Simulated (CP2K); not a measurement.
NiMoIrPdW in CP2K: the effect of functional

NiMoIrPdW:

```xyz
5
Lattice="2.7470 0.0000 0.0000 1.2553 2.4434 0.0000 -1.8468 -1.1275 10.9322" Properties=species:S:1:pos:R:3 pbc="T T T"
Ni    1.4494    0.8849    3.2277
Mo   -0.4128   -0.2520    9.9709
Pd    0.0838    0.0512    5.3634
Ir    2.8015    1.7103    1.1809
W     1.4667    0.8954    7.5876
```

The cell was built by a generator and needn't be a form met in nature.

Alike in all runs:

- Program: CP2K 2026.2
- Task: band structure
- Potentials or basis: GTH_POTENTIALS Ni GTH-PBE-q18, Pd GTH-PBE-q18, Ir GTH-PBE-q17, W GTH-PBE-q14; POTENTIAL_UZH Mo GTH-PBE-q14; TZVP-MOLOPT-SR-GTH, TZVP-MOLOPT-PBE-GTH basis
- Density cutoff: 13606 eV
- k mesh: 11 × 11 × 3
- Occupations: fermi-dirac, width 0.05 eV
- Spin: collinear spin, ferromagnetic start
- Starting moments: [1.0, 1.0, 0.0, 0.6, 0.0] μB

| functional | pressure (GPa) |
| --- | --- |
| LDA | ? |
| PBEsol | -8.6 |
| RPBE | 3.6 |

Q: What does the run with functional LDA give?

A: Pressure -13.3 GPa.

Caveats: the potentials were made for another functional, which shifts forces and pressure; the basis of atomic orbitals isn't converged, which shifts pressures, moduli and gaps.

Wall-clock times with 5 atoms in the input: PBEsol band structure, 11 min; LDA band structure, 12 min; RPBE band structure, 13 min. They ran on 6 threads of Arm Neoverse V1. Launch command: `OMP_NUM_THREADS=6 cp2k.psmp -i nimoirpdw_bands.inp -o nimoirpdw_bands.out`. Each time covers all that its run computed. The hosts were shared with other jobs.
